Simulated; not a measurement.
Task: a short molecular-dynamics run of CH₅AsO, SMILES C[AsH]O, with the program, Python API. Give the script and its output. Settings (for the species named): PBE0, def2-SVP basis, multiplicity 1.

```xyz
8

C    -0.5601    0.7739   -0.4524
As    0.9149   -0.4272   -0.4465
O    -0.0042   -1.6176    0.6184
H    -0.2114    1.8027   -0.8912
H    -0.9790    0.9665    0.5519
H    -1.4214    0.4125   -1.0918
H     1.5996    0.3025    0.7803
H     0.7537   -2.2704    0.8755
```

`ch5aso_md.py`:
```python
'''Molecular dynamics of one CH5AsO molecule.'''

import dft
from ase import Atoms
import numpy as np


def main() -> None:
    atoms = Atoms(['C', 'As', 'O', 'H', 'H', 'H', 'H', 'H'], positions=[
        (-0.5601, 0.7739, -0.4524),
        (0.9149, -0.4272, -0.4465),
        (-0.0042, -1.6176, 0.6184),
        (-0.2114, 1.8027, -0.8912),
        (-0.979, 0.9665, 0.5519),
        (-1.4214, 0.4125, -1.0918),
        (1.5996, 0.3025, 0.7803),
        (0.7537, -2.2704, 0.8755),
    ])
    system = dft.Crystal.molecule_from_ase(atoms)

    calc = (
        system.calculation()
        .basis(gaussian='def2-SVP')
        .functional('pbe0')
    )
    symbols = [site.symbol for site in system.cartesian_sites]
    start = np.array([site.position_ang for site in system.cartesian_sites], dtype=float)
    r = calc.relax(force_tolerance=0.02).run(threads=1).report
    end = np.array(r['positions_ang'])
    minimum = dft.Crystal.molecule()
    for symbol, place in zip(symbols, end):
        minimum = minimum.atom(symbol, place.tolist())

    # dynamics from the relaxed geometry
    calc = minimum.calculation()
    calc = calc.basis(gaussian='def2-SVP')
    calc = calc.functional('pbe0')
    calc = calc.md('nvt_nose_hoover', timestep=0.25, steps=20, temperature=800, initial_velocities='maxwell_boltzmann', seed=27, thermostat_time=10)
    frames = []
    outcome = calc.session().plan().execute(on_event=lambda e: frames.append(e['data']) if e['event'] == 'md_step' else None)
    print('t (fs)   E_pot (eV)      E_kin (eV)   T (K)   d(0-1) (A)')
    for f in frames[::1]:
        xyz = np.array(f['positions_ang'])
        print(f'{f["time_fs"]:6.2f} {f["lagrangian_ev"]:14.5f} {f["e_kin_ev"]:10.5f} {f["temperature_k"]:8.1f} {np.linalg.norm(xyz[0] - xyz[1]):9.4f}')
    kept = np.array([f['conserved_ev'] for f in frames])
    print(f'conserved energy moves by at most {1000 * np.ptp(kept):.3f} meV')
    symbols = [site.symbol for site in system.cartesian_sites]
    with open('last_frame.xyz', 'w') as handle:
        handle.write(f'{len(symbols)}\nt = {frames[-1]["time_fs"]} fs\n')
        handle.writelines('{:2s} {:10.5f} {:10.5f} {:10.5f}\n'.format(s, *xyz) for s, xyz in zip(symbols, frames[-1]['positions_ang']))


if __name__ == '__main__':
    main()
```

```console
$ python ch5aso_md.py
t (fs)   E_pot (eV)      E_kin (eV)   T (K)   d(0-1) (A)
  0.00   -63985.98806    0.62045    800.0    1.9549
  0.25   -63985.98662    0.61900    798.1    1.9538
  0.50   -63985.98225    0.61464    792.5    1.9527
  0.75   -63985.97509    0.60751    783.3    1.9516
  1.00   -63985.96538    0.59784    770.9    1.9505
  1.25   -63985.95345    0.58599    755.6    1.9494
  1.50   -63985.93968    0.57234    738.0    1.9483
  1.75   -63985.92449    0.55732    718.6    1.9472
  2.00   -63985.90830    0.54136    698.0    1.9461
  2.25   -63985.89148    0.52486    676.7    1.9451
  2.50   -63985.87439    0.50817    655.2    1.9440
  2.75   -63985.85731    0.49159    633.8    1.9429
  3.00   -63985.84044    0.47533    612.9    1.9419
  3.25   -63985.82393    0.45955    592.5    1.9409
  3.50   -63985.80787    0.44434    572.9    1.9399
  3.75   -63985.79227    0.42972    554.1    1.9389
  4.00   -63985.77711    0.41569    536.0    1.9379
  4.25   -63985.76235    0.40220    518.6    1.9369
  4.50   -63985.74793    0.38919    501.8    1.9360
  4.75   -63985.73380    0.37662    485.6    1.9350
  5.00   -63985.71991    0.36446    469.9    1.9341
conserved energy moves by at most 0.204 meV
```

File `last_frame.xyz` afterwards:
```text
8
t = 5.0 fs
C    -0.56237    0.78977   -0.45959
As    0.95882   -0.39650   -0.31979
O     0.21944   -1.54303    0.92162
H    -0.37355    1.85759   -0.70468
H    -1.07068    0.84767    0.51789
H    -1.14215    0.21662   -1.22588
H     1.71196    0.31653    0.86220
H     0.39891   -2.38780    0.49385
```

Reading the output:
- Total energies depend on the basis set; only differences at equal settings carry meaning.
- The trajectory is only some femtoseconds long, so its temperature is not equilibrated; where the script doesn't relax first, it starts from a rough generated geometry.
- The temperature counts the internal degrees of freedom alone.
- Finished in 96 s on 1 thread of Arm Neoverse V1 (shared host), peak memory 0.25 GiB.

(Lines on the test bed's own set-up are left out of the output.)
